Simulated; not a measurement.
# N on a two-dimensional sheet of TiSeS of the 1H type: a line through an energy map

Aim: follow the energy of N on a two-dimensional sheet of TiSeS of the 1H type (3 atoms of substrate and one adsorbate in a 1 × 1 cell) along one coordinate, position of N4 along the long diagonal of the hexagonal surface cell, from above S2, with the other held at height of N4 above the plane of S2 = 2.31 Å.

Program: an electronic-structure code. Level of theory: DFT PBE+D3(BJ), scalar-relativistic, plane waves, PAW. These are calculated values, not measurements.

12 further runs of the same task are left out: 12 set aside as unsound or not needed.

### Step 1. Starting point

Symmetry: P3m1, No. 156, trigonal system. Conventional cell: a = 3.379 Å, b = 3.379 Å, c = 20.124 Å, α = 90.00°, β = 90.00°, γ = 120.00°. Around Ti (site symmetry 3m) lie 3 S at 2.41 Å and 3 Se at 2.59 Å. S (site symmetry 3m) is surrounded by 1 N at 2.31 Å and 3 Ti at 2.41 Å. Around Se (site symmetry 3m) lie 3 Ti at 2.59 Å. N (site symmetry 3m) has 1 S at 2.31 Å as nearest neighbours.

Structure file:

```cif
data_structure
_symmetry_space_group_name_H-M 'P 1'
_symmetry_Int_Tables_number 1
_cell_length_a 3.3786
_cell_length_b 3.3786
_cell_length_c 20.1244
_cell_angle_alpha 90.000
_cell_angle_beta 90.000
_cell_angle_gamma 120.000
_cell_volume 198.94
loop_
_atom_site_label
_atom_site_type_symbol
_atom_site_fract_x
_atom_site_fract_y
_atom_site_fract_z
_atom_site_occupancy
Ti1 Ti 0.00000 0.00000 0.28338 1
S1 S 0.33333 0.66667 0.35402 1
Se1 Se 0.33333 0.66667 0.19876 1
N1 N 0.33333 0.66667 0.46880 1
```

This is the geometry of the first run shown, built on a cell relaxed beforehand with the same method.

### Step 2. The scan

Atoms count from 1 in the order of the input.

N is moved along a line over the surface and along the normal, above a rigid substrate.

The axes are (1) position of N4 along the long diagonal of the hexagonal surface cell, from above S2: 9 values from 0.00 to 5.20 Å, periodic; (2) height of N4 above the plane of S2: 8 values from −0.30 to 3.51 Å.

Nothing else is relaxed. Points are written as (first, second).

### Step 3. Grid point (0.00 Å, 2.31 Å)

The cell repeats along c, and a dipole correction in the vacuum removes the field between the copies.

File input.yaml:

```yaml
crystal:
  lattice:
    - [3.3785724236, 0.0, 0.0]
    - [-1.6892862118, 2.9259295474, 0.0]
    - [0.0, 0.0, 20.1243589435]
  atoms:
    - { symbol: Ti, position: [0.0, 0.0, 0.2833835583] }
    - { symbol: S, position: [0.3333333333, 0.6666666667, 0.3540166901] }
    - { symbol: Se, position: [0.3333333333, 0.6666666667, 0.1987640954] }
    - { symbol: "N", position: [0.3333333333, 0.6666666667, 0.4688029552], spin: 3.0 }
basis:
  ecutwfc: 420
kpoints:
  mp_grid: { grid: [9, 9, 1] }
hamiltonian:
  xc: pbe
  dispersion: d3bj
scf:
  occupations: { method: gaussian, width: 0.05 }
output:
  forces: true
  eigenvalues: true
  populations: true
magnetization:
  spin_polarized: true
efield:
  axis: 3
  dipole_correction: true
  ramp_width: 0.04
```

Launch:

```sh
> dft run input.yaml --threads 1 --pin off --max-ram 3072MiB --backend cpu --events-out ev --progress --plain --runs-dir out
```

Standard output, shortened:

```text
Warning: RAYON_NUM_THREADS=1 ignored (pool sized by the plan → 1); use --threads N
[...]
Pseudopotentials: kind: paw
Pseudopotential: Ti, paw, valence charge 12, recommended cutoff 420 eV (normal), Ti.paw
Pseudopotential: S, paw, valence charge 6, recommended cutoff 420 eV (normal), S.paw
Pseudopotential: Se, paw, valence charge 16, recommended cutoff 420 eV (normal), Se.paw
Pseudopotential: N, paw, valence charge 5, recommended cutoff 420 eV (normal), N.paw
Functional definition: PBE
[...]
Crystal: 4 atoms, lattice volume = 198.939 Å³
Basis set: ecut = 420 eV, 3907 PW (Γ), exchange–correlation on 48×48×270 points (8 copies of the dense FFT grid, shifted against one another)
[...]
Dipole field:    D = -0.022718 V/Å  (p = -0.024977 e·Å, saw-weighted, corrected)
Work function:   Φ+ = 6.1073 eV   Φ− = 5.6501 eV
Levels:          The Fermi level and band energies are counted from a zero that moves with the ramp; work functions are not
[...]
--- Forces (eV/Å), atoms counted from 1 ---
  atom   1  Ti    -0.00000000    -0.00000000    -0.17692800
  atom   2  S     -0.00000000    -0.00000000     0.57588358
  atom   3  Se     0.00000000    -0.00000000     0.46282398
  atom   4  N     -0.00000000    -0.00000000    -0.86184256
[...]
--- Band table (eV; the first three rows and the last of 24) ---
[... band rows left out ...]
[...]
--- Löwdin populations: 4 sites ---
  site symbol       q [e]    m [muB]
     0     Ti     11.3541     0.4448
     1      S      6.1417    -0.0889
     2     Se     16.2345     0.0216
     3      N      5.0812     2.4968
  spilling = 0.004834 (of n_electrons = 39.000000)
```

Wall time 18 s (1 thread of Arm Neoverse V2, shared host); peak memory 0.47 GiB.

This gives work function 6.11 eV (top face), 5.65 eV (bottom face); dipole along +c -0.025 e·Å per cell.

### Step 4. Point (0.65 Å, 2.31 Å)

Changes to input.yaml since step 3:

```diff
@@ -9,3 +9,3 @@
     - { symbol: Se, position: [0.3333333333, 0.6666666667, 0.1987640954] }
-    - { symbol: "N", position: [0.3333333333, 0.6666666667, 0.4688029552], spin: 3.0 }
+    - { symbol: "N", position: [0.4444444444, 0.5555555556, 0.4688029552], spin: 3.0 }
 basis:
```

Launch:

```sh
> dft run input.yaml --threads 1 --pin off --max-ram 3072MiB --backend cpu --events-out ev --progress --plain --runs-dir out
```

Standard output, shortened:

```text
[...]
SCF converged after 11 iterations
Magnetization: 2.9998 μB (20.9999 up, 18.0001 down)
Absolute magnetization: 3.1172 μB (∫|ρ↑−ρ↓|, with the PAW one-centre terms)
Spin contamination: 0.0446 ħ² per cell (⟨S²⟩ above its minimum at these occupations)
[...]
  atom   3  Se     0.03104691    -0.01792494     0.27365400
  atom   4  N     -0.07423484     0.04285951    -0.33891965
[...]
--- Band table (eV; the first three rows and the last of 50) ---
[... band rows left out ...]
[...]
--- Löwdin populations: 4 sites ---
  site symbol       q [e]    m [muB]
     0     Ti     11.3252     0.3673
     1      S      6.1834    -0.0669
     2     Se     16.2391     0.0202
     3      N      5.0705     2.6553
  spilling = 0.004660 (of n_electrons = 39.000000)
```

It took 30 s on 1 thread of Arm Neoverse V2, shared host; peak memory 0.54 GiB.

From the log: gap on the mesh 0.19 eV (a mesh can miss band crossings, so it may be none); dipole along +c -0.027 e·Å per cell.

### Step 5. Variant: chi_scale 0.1, preconditioner kerker

Changes to input.yaml since step 4:

```diff
@@ -19,2 +19,4 @@
   occupations: { method: gaussian, width: 0.05 }
+  initial_density: { chi_scale: 0.1 }
+  mixing: { preconditioner: kerker }
 output:
@@ -22,3 +24,2 @@
   eigenvalues: true
-  populations: true
 magnetization:
```

Launch:

```sh
> dft run input.yaml --threads 1 --pin off --max-ram 3072MiB --backend cpu --events-out ev --progress --plain --runs-dir out
```

Standard output:

```text
Warning: RAYON_NUM_THREADS=1 ignored (pool sized by the plan → 1); use --threads N
Engine: dft, aarch64-unknown-linux-gnu
[... 6 set-up lines as earlier in the session ...]
  parameter kappa = 0.804
  parameter beta = 0.06672455060314922
  exchange = pbe_x(kappa = kappa, mu = beta*pi^2/3)
  correlation = pbe_c(beta = beta)
Crystal: 4 atoms, lattice volume = 198.939 Å³
Basis set: ecut = 420 eV, 3907 PW (Γ), exchange–correlation on 48×48×270 points (8 copies of the dense FFT grid, shifted against one another)
Bands: 26, of which v1, the nominal top of the filled ones, is band 20 counted from 1 (19 counted from 0)
Symmetry: 2 space group operations
k-points: 25 of 81 (time reversal used)
Non-local potential: Ti, projectors of the file, l = 0: 3, l = 1: 2, l = 2: 3, l = 3: 1
Non-local potential: S, projectors of the file, l = 0: 2, l = 1: 2, l = 2: 2
Non-local potential: Se, projectors of the file, l = 0: 2, l = 1: 2, l = 2: 3, l = 3: 1
Non-local potential: N, projectors of the file, l = 0: 2, l = 1: 2, l = 2: 1
PAW form: soft (Blöchl's): semilocal exchange-correlation on the pseudo side does not see the compensation charge
PAW one-centre angular grid: Ti, 590 points (default); XC on 64 Gauss nodes
PAW one-centre angular grid: S, 110 points (default); XC on 64 Gauss nodes
PAW one-centre angular grid: Se, 590 points (default); XC on 64 Gauss nodes
PAW one-centre angular grid: N, 110 points (default); XC on 64 Gauss nodes
Initial density: superposition of atomic densities (chi_scale 0.1, normalization cell, long waves kept whole (reshape's long-wave potential 3.38 eV rms))
Starting moments: Σ|m| = 3 μB on 1 of 4 sites
Initial wavefunctions: pseudopotential atomic-orbital guess
Functional: x = pbe(κ = 0.804, μ = 0.2195149727645171), c = pbe(β = 0.06672455060314922)
spin=Collinear: Kerker preconditioning applied to the charge; magnetization (m = ρ↑ − ρ↓) channel mixes plain (no charge-response kernel on spin).
SCF iter   1: F=—  HF=-9287.353747 eV  |F-HF|=—  |Δ(HF+E_count)|=         —  Δρ=1.58e-1 (↑1.58e-1 ↓1.17e-1)  dr2=8.28e2  dr2_m=2.57e0  M=0.646 μB ∫|m|=0.993 μB  β_m=0.38  ethr=3.10e-3  p=-0.815 e·Å  D=-7.41e-1 V/Å  ΔV_dip=14.92 eV  dr2_dipole=1.99e2  V_vac-E_F(+/−)=20.00/5.08 eV  ⟨swp⟩=14.6  Hψ=9943  notcnv=0
Mixer restart at iter 1: flushing history
efield: sawtooth ramp at fractional position 0.8138 (placed from the atoms, in the widest stretch of the axis that holds none; the zero of the levels goes with the place), width 0.0400; the density the first Hamiltonian is built on has a dipole p = -0.815 e·Å; the dipole correction subtracts the counter field D = -7.41e-1 V/Å, which shifts the + side's vacuum level by +14.92 eV against the − side's; the planar-averaged density in the ramp window peaks in size at 1.2e-5 e/Å³
SCF iter   2: F=—  HF=-9268.060426 eV  |F-HF|=—  |Δ(HF+E_count)|=         —  Δρ=5.44e-2 (↑5.44e-2 ↓4.73e-2)  dr2=1.02e2  dr2_m=3.45e-1  M=1.248 μB ∫|m|=1.464 μB  β_m=0.74  ethr=3.10e-3  p=-0.815 e·Å  D=-7.41e-1 V/Å  ΔV_dip=14.92 eV  dr2_dipole=3.81e1  V_vac-E_F(+/−)=16.55/1.63 eV  ⟨swp⟩=8.9  Hψ=5099  notcnv=0  defer=95
Mixer restart at iter 2: flushing history
SCF iter   3: F=—  HF=-9261.908392 eV  |F-HF|=—  |Δ(HF+E_count)|=    6.15e0  Δρ=2.70e-2 (↑2.70e-2 ↓2.48e-2)  dr2=7.85e1  dr2_m=2.51e-2  M=1.274 μB ∫|m|=1.475 μB  β_m=0.30  ethr=3.10e-3  p=-0.815 e·Å  D=-7.41e-1 V/Å  ΔV_dip=14.92 eV  dr2_dipole=3.35e1  V_vac-E_F(+/−)=17.13/2.21 eV  ⟨swp⟩=8.3  Hψ=5155  notcnv=0  defer=83  κ⁻¹=1.0e0(r=1)
SCF iter   4: F=—  HF=-9256.351544 eV  |F-HF|=—  |Δ(HF+E_count)|=    5.56e0  Δρ=2.79e-2 (↑2.79e-2 ↓1.94e-2)  dr2=3.91e1  dr2_m=4.06e-1  M=1.653 μB ∫|m|=1.779 μB  β_m=0.30  ethr=3.10e-3  p=-0.815 e·Å  D=-7.41e-1 V/Å  ΔV_dip=14.92 eV  dr2_dipole=1.79e1  V_vac-E_F(+/−)=17.62/2.70 eV  ⟨swp⟩=8.8  Hψ=6337  notcnv=0  defer=76  κ⁻¹=7.3e-2(r=2)
SCF iter   5: F=—  HF=-9256.355523 eV  |F-HF|=—  |Δ(HF+E_count)|=   3.98e-3  Δρ=5.21e-2 (↑5.21e-2 ↓3.13e-2)  dr2=1.87e1  dr2_m=1.18e0  M=2.984 μB ∫|m|=2.996 μB  β_m=0.30  ethr=3.10e-3  p=-0.815 e·Å  D=-7.41e-1 V/Å  ΔV_dip=14.91 eV  dr2_dipole=2.32e0  V_vac-E_F(+/−)=16.02/1.11 eV  ⟨swp⟩=7.0  Hψ=4562  notcnv=0  defer=78  κ⁻¹=1.6e-3(r=3)
SCF iter   6: F=—  HF=-9254.459345 eV  |F-HF|=—  |Δ(HF+E_count)|=    1.90e0  Δρ=3.13e-2 (↑3.13e-2 ↓1.20e-2)  dr2=5.60e0  dr2_m=6.33e-1  M=2.687 μB ∫|m|=2.799 μB  β_m=1.00  ethr=3.10e-3  p=-0.814 e·Å  D=-7.41e-1 V/Å  ΔV_dip=14.91 eV  dr2_dipole=3.17e0  V_vac-E_F(+/−)=16.51/1.60 eV  ⟨swp⟩=5.8  Hψ=3665  notcnv=0  defer=73  κ⁻¹=1.5e-3(r=4)
SCF iter   7: F=—  HF=-9254.840851 eV  |F-HF|=—  |Δ(HF+E_count)|=   3.82e-1  Δρ=1.74e-2 (↑1.74e-2 ↓1.13e-2)  dr2=2.16e0  dr2_m=1.47e-1  M=3.000 μB ∫|m|=3.193 μB  β_m=1.00  ethr=3.10e-3  p=-0.813 e·Å  D=-7.40e-1 V/Å  ΔV_dip=14.89 eV  dr2_dipole=7.74e-1  V_vac-E_F(+/−)=16.42/1.53 eV  ⟨swp⟩=6.0  Hψ=3540  notcnv=0  defer=71  κ⁻¹=7.6e-4(r=5)
SCF iter   8: F=—  HF=-9255.488691 eV  |F-HF|=—  |Δ(HF+E_count)|=   6.48e-1  Δρ=2.48e-2 (↑2.48e-2 ↓1.72e-2)  dr2=7.24e0  dr2_m=1.12e-1  M=3.000 μB ∫|m|=3.056 μB  β_m=1.00  ethr=3.10e-3  p=-0.812 e·Å  D=-7.39e-1 V/Å  ΔV_dip=14.86 eV  dr2_dipole=1.00e0  V_vac-E_F(+/−)=16.04/1.18 eV  ⟨swp⟩=5.1  Hψ=3432  notcnv=0  defer=70  κ⁻¹=7.3e-4(r=6)
[... 39 lines left out ...]
SCF iter  48: F=—  HF=-9253.824437 eV  |F-HF|=—  |Δ(HF+E_count)|=   1.53e-5  Δρ=3.17e-5 (↑3.16e-5 ↓3.17e-5)  dr2=1.03e-5  dr2_m=4.18e-7  M=3.000 μB ∫|m|=3.118 μB  β_m=1.00  ethr=4.58e-8  p=-0.029 e·Å  D=-2.60e-2 V/Å  ΔV_dip=0.52 eV  dr2_dipole=1.01e-10  V_vac-E_F(+/−)=6.29/5.77 eV  ⟨swp⟩=2.0  Hψ=1488  notcnv=0  defer=53  κ⁻¹=2.3e-4(r=8)
SCF iter  49: F=—  HF=-9253.824477 eV  |F-HF|=—  |Δ(HF+E_count)|=   3.96e-5  Δρ=1.72e-5 (↑1.72e-5 ↓1.66e-5)  dr2=5.34e-6  dr2_m=5.06e-8  M=3.000 μB ∫|m|=3.116 μB  β_m=1.00  ethr=2.65e-8  p=-0.028 e·Å  D=-2.56e-2 V/Å  ΔV_dip=0.51 eV  dr2_dipole=3.82e-9  V_vac-E_F(+/−)=6.29/5.77 eV  ⟨swp⟩=2.4  Hψ=1730  notcnv=0  defer=53  κ⁻¹=7.4e-4(r=8)
SCF iter  50: F=—  HF=-9253.824513 eV  |F-HF|=—  |Δ(HF+E_count)|=   3.62e-5  Δρ=1.22e-5 (↑1.22e-5 ↓1.13e-5)  dr2=1.74e-6  dr2_m=6.68e-8  M=3.000 μB ∫|m|=3.116 μB  β_m=1.00  ethr=1.37e-8  p=-0.028 e·Å  D=-2.54e-2 V/Å  ΔV_dip=0.51 eV  dr2_dipole=9.28e-8  V_vac-E_F(+/−)=6.28/5.77 eV  ⟨swp⟩=2.3  Hψ=1681  notcnv=0  defer=53  κ⁻¹=2.7e-3(r=8)
SCF iter  51: F=—  HF=-9253.824512 eV  |F-HF|=—  |Δ(HF+E_count)|=   5.55e-7  Δρ=6.73e-6 (↑6.73e-6 ↓5.44e-6)  dr2=4.80e-7  dr2_m=6.44e-9  M=3.000 μB ∫|m|=3.117 μB  β_m=1.00  ethr=4.47e-9  p=-0.028 e·Å  D=-2.51e-2 V/Å  ΔV_dip=0.51 eV  dr2_dipole=1.76e-8  V_vac-E_F(+/−)=6.27/5.77 eV  ⟨swp⟩=2.2  Hψ=1731  notcnv=0  defer=53  κ⁻¹=5.5e-4(r=8)
SCF iter  52: F=—  HF=-9253.824520 eV  |F-HF|=—  |Δ(HF+E_count)|=   7.96e-6  Δρ=6.18e-6 (↑6.18e-6 ↓3.20e-6)  dr2=3.79e-7  dr2_m=1.87e-8  M=3.000 μB ∫|m|=3.117 μB  β_m=1.00  ethr=1.23e-9  p=-0.028 e·Å  D=-2.51e-2 V/Å  ΔV_dip=0.50 eV  dr2_dipole=1.90e-8  V_vac-E_F(+/−)=6.27/5.77 eV  ⟨swp⟩=2.4  Hψ=1745  notcnv=0  defer=53  κ⁻¹=4.5e-4(r=8)
SCF iter  53: F=—  HF=-9253.824527 eV  |F-HF|=—  |Δ(HF+E_count)|=   6.71e-6  Δρ=2.01e-6 (↑2.01e-6 ↓1.92e-6)  dr2=1.20e-7  dr2_m=5.37e-10  M=3.000 μB ∫|m|=3.116 μB  β_m=1.00  ethr=9.72e-10  p=-0.028 e·Å  D=-2.50e-2 V/Å  ΔV_dip=0.50 eV  dr2_dipole=4.93e-9  V_vac-E_F(+/−)=6.27/5.77 eV  ⟨swp⟩=3.0  Hψ=1853  notcnv=0  defer=53  κ⁻¹=1.4e-4(r=8)
SCF iter  54: F=—  HF=-9253.824531 eV  |F-HF|=—  |Δ(HF+E_count)|=   3.78e-6  Δρ=2.99e-6 (↑2.99e-6 ↓1.28e-6)  dr2=1.01e-7  dr2_m=4.82e-9  M=3.000 μB ∫|m|=3.116 μB  β_m=1.00  ethr=2.56e-10  p=-0.028 e·Å  D=-2.51e-2 V/Å  ΔV_dip=0.50 eV  dr2_dipole=9.22e-9  V_vac-E_F(+/−)=6.27/5.77 eV  ⟨swp⟩=13.8  Hψ=8249  notcnv=0  κ⁻¹=6.0e-5(r=8)
iter 55 met the thresholds in force, and the SCF goes on: an eigenvalue changes by 2.19 meV, over its tolerance of 0.50 meV (output.eigenvalues, Limitations)
SCF iter  55: F=-9253.824533 eV  HF=-9253.824532 eV  |F-HF|=9.82e-7  |Δ(HF+E_count)|=   1.47e-6  Δρ=3.33e-6 (↑3.33e-6 ↓2.49e-6)  dr2=8.82e-8  dr2_m=1.09e-8  M=3.000 μB ∫|m|=3.116 μB  β_m=1.00  ethr=2.56e-10  p=-0.027 e·Å  D=-2.50e-2 V/Å  ΔV_dip=0.50 eV  dr2_dipole=1.90e-8  V_vac-E_F(+/−)=6.27/5.77 eV  ⟨swp⟩=6.8  Hψ=4917  notcnv=0  κ⁻¹=1.7e-4(r=8)
SCF iter  56: F=-9253.824533 eV  HF=-9253.824533 eV  |F-HF|=9.53e-7  |Δ(HF+E_count)|=   1.01e-7  Δρ=1.92e-6 (↑1.34e-6 ↓1.92e-6)  dr2=2.81e-8  dr2_m=3.27e-9  M=3.000 μB ∫|m|=3.116 μB  ethr=2.26e-10  p=-0.028 e·Å  D=-2.50e-2 V/Å  ΔV_dip=0.50 eV  dr2_dipole=2.98e-9  V_vac-E_F(+/−)=6.27/5.77 eV  ⟨swp⟩=3.8  Hψ=4307  notcnv=0
SCF 1 converged in 56 iterations: F = -9253.824533 eV  dr2 = 2.81e-8
this state was not tested for a lower state beside it, because the mixer in use, unlike msr1, does not test its closes by its own steps (another_mixer; see scf.mixing.algorithm and scf.lower_state_search)
SCF converged after 56 iterations
an eigenvalue changed by more than its tolerance at an iteration that met the thresholds in force, so the SCF went on 1 time: the last check found none over its tolerance
Magnetization: 2.9998 μB (20.9999 up, 18.0001 down)
Absolute magnetization: 3.1173 μB (∫|ρ↑−ρ↓|, with the PAW one-centre terms)
Spin contamination: 0.0447 ħ² per cell (⟨S²⟩ above its minimum at these occupations)
Per-site moments (μB) at R_I (Å): [(0.24552429513921326, 0.9956067862774267), (-0.020816573097851447, 0.9899027639495395), (0.010414690036571304, 1.0681144085159386), (2.2200813276217883, 0.9899027639495395)]
Free energy (F): -9253.824533 eV
Harris-Foulkes:  -9253.824533 eV  (|F-HF|=9.53e-7)
Internal energy: -9253.824514 eV  (E = F + TS)
E sigma→0 (E₀):  -9253.824524 eV
Entropy (-TS):   -0.000019 eV (-0.005 meV/atom)
Fermi energy:    -0.983323 eV
Dipole field:    D = -0.025099 V/Å  (p = -0.027594 e·Å, saw-weighted, corrected)
Work function:   Φ+ = 6.2727 eV   Φ− = 5.7676 eV
Levels:          The Fermi level and band energies are counted from a zero that moves with the ramp; work functions are not
--- Per-component energies (eV) ---
  E_band       = -931.792219
  E_kinetic    = 617.848442
  E_local      = -26053.142735  (includes V_loc(G=0)·N_el)
  E_nonlocal   = -511.055315
  E_hartree    = 12685.133620
  E_xc         = -356.199498
  E_vxc        = -380.109922  (∫ρ·V_xc dr)
  E_paw        = -3685.172092  (= ΣΔE_a)
  E_vpaw       = 25.396453  (= ΣTr[D̂ρ^β])
  E_aug_tail   = -0.000376  (compensation charges beyond the density's cutoff)
  E_efield     = 0.000346  (sawtooth field / dipole correction)
  E_vefield    = -0.993660  (∫n·V_field dr)
  E_ewald      = 8049.793293
  E_disp       = -1.030200  (pairwise vdW)
  E_smearing   = -0.000019  (= −TS)
  E_closure    = -0.000000  (closes the sum)
  Σ components = -9253.824533   (vs F -9253.824533, Δ=0.00e0)
--- Forces (eV/Å), atoms counted from 1 ---
  atom   1  Ti    -0.08423076     0.04863065    -0.14185422
  atom   2  S      0.12741494    -0.07356305     0.20719541
  atom   3  Se     0.03104779    -0.01792545     0.27365878
  atom   4  N     -0.07423519     0.04285971    -0.33897264
  max |Σ_I F_I| component: 2.73e-5 eV/Å
--- Band table (eV; the first three rows and the last of 50) ---
  k-point 0 ↑: bands = ["-58.1345", "-47.8323", "-47.8322", "-47.8043", "-47.8031", "-47.7928", "-34.3834", "-34.3830", "-34.3331", "-15.5273", "-14.4692", "-13.4782", "-6.0911", "-3.6085", "-3.1293", "-3.0382", "-2.6309", "-2.5730", "-1.5149", "-1.3340", "-1.3139", "0.6117", "1.6921", "1.7264", "1.9619", "1.9751"]
  k-point 1 ↑: bands = ["-58.1329", "-47.8323", "-47.8319", "-47.8044", "-47.8031", "-47.7926", "-34.4002", "-34.3869", "-34.3296", "-15.4623", "-14.3520", "-13.3984", "-5.9619", "-3.6429", "-3.4846", "-3.0555", "-2.7751", "-2.6324", "-1.8319", "-1.4844", "-1.3023", "0.3660", "1.4736", "1.7012", "1.8069", "1.9591"]
  k-point 2 ↑: bands = ["-58.1288", "-47.8322", "-47.8310", "-47.8046", "-47.8033", "-47.7922", "-34.4426", "-34.3965", "-34.3207", "-15.3005", "-14.0266", "-13.1765", "-5.6440", "-4.4818", "-3.5468", "-3.3126", "-3.0964", "-2.7126", "-2.6756", "-1.6954", "-1.2932", "-0.2049", "1.2405", "1.4009", "1.8925", "2.3100"]
  k-point 24 ↓: bands = ["-57.8559", "-47.8347", "-47.8320", "-47.8010", "-47.8005", "-47.7857", "-34.2377", "-34.2017", "-33.9959", "-13.5859", "-12.6898", "-10.6544", "-6.0060", "-4.9217", "-4.5581", "-3.3438", "-2.3209", "-1.6793", "-0.8873", "-0.0625", "0.8700", "1.1461", "1.3922", "1.7033", "2.7413", "2.8755"]
```

Run time: 98 s. Hardware: 1 thread of Arm Neoverse V2, shared host; peak memory 0.55 GiB.

| run | ending | energy change | gap (eV) | abs. moment (μB) | force (eV/Å) | cycles | time |
| --- | --- | --- | --- | --- | --- | --- | --- |
| step 4 | converged | 0 | 0.19 | 3.12 | 0.35 | 11 | 30 s |
| variant | converged | 0.0 meV/atom | 0.19 | 3.12 | 0.35 | 56 | 98 s |

The changed start and mixing doesn't alter the result here (within 0.5 meV/atom). Cost: 56 SCF cycles against 11, 98 s against 30 s.

### Step 6. The run at (1.30 Å, 2.31 Å)

Changes to input.yaml since step 4:

```diff
@@ -9,3 +9,3 @@
     - { symbol: Se, position: [0.3333333333, 0.6666666667, 0.1987640954] }
-    - { symbol: "N", position: [0.4444444444, 0.5555555556, 0.4688029552], spin: 3.0 }
+    - { symbol: "N", position: [0.5555555556, 0.4444444444, 0.4688029552], spin: 3.0 }
 basis:
```

Launch:

```sh
> dft run input.yaml --threads 1 --pin off --max-ram 3072MiB --backend cpu --events-out ev --progress --plain --runs-dir out
```

Standard output, shortened:

```text
[...]
this state was not tested for a lower state beside it, because the mixer in use, unlike msr1, does not test its closes by its own steps (another_mixer; see scf.mixing.algorithm and scf.lower_state_search)
SCF converged after 12 iterations
Magnetization: 3.0000 μB (21.0000 up, 18.0000 down)
Absolute magnetization: 3.0536 μB (∫|ρ↑−ρ↓|, with the PAW one-centre terms)
[...]
  atom   3  Se     0.02802738    -0.01618161     0.07856800
  atom   4  N      0.01060710    -0.00612401    -0.00683541
[...]
--- Band table (eV; the first three rows and the last of 50) ---
[... band rows left out ...]
[...]
--- Löwdin populations: 4 sites ---
  site symbol       q [e]    m [muB]
     0     Ti     11.2906     0.1700
     1      S      6.2351    -0.0264
     2     Se     16.2450     0.0109
     3      N      5.0531     2.8338
  spilling = 0.004515 (of n_electrons = 39.000000)
```

Run time: 33 s. Hardware: 1 thread of Arm Neoverse V2, shared host; peak memory 0.54 GiB.

This gives gap on the mesh 0.42 eV (a mesh can miss band crossings, so it may be none); dipole along +c -0.028 e·Å per cell.

(Continued in part 2 of 2.)
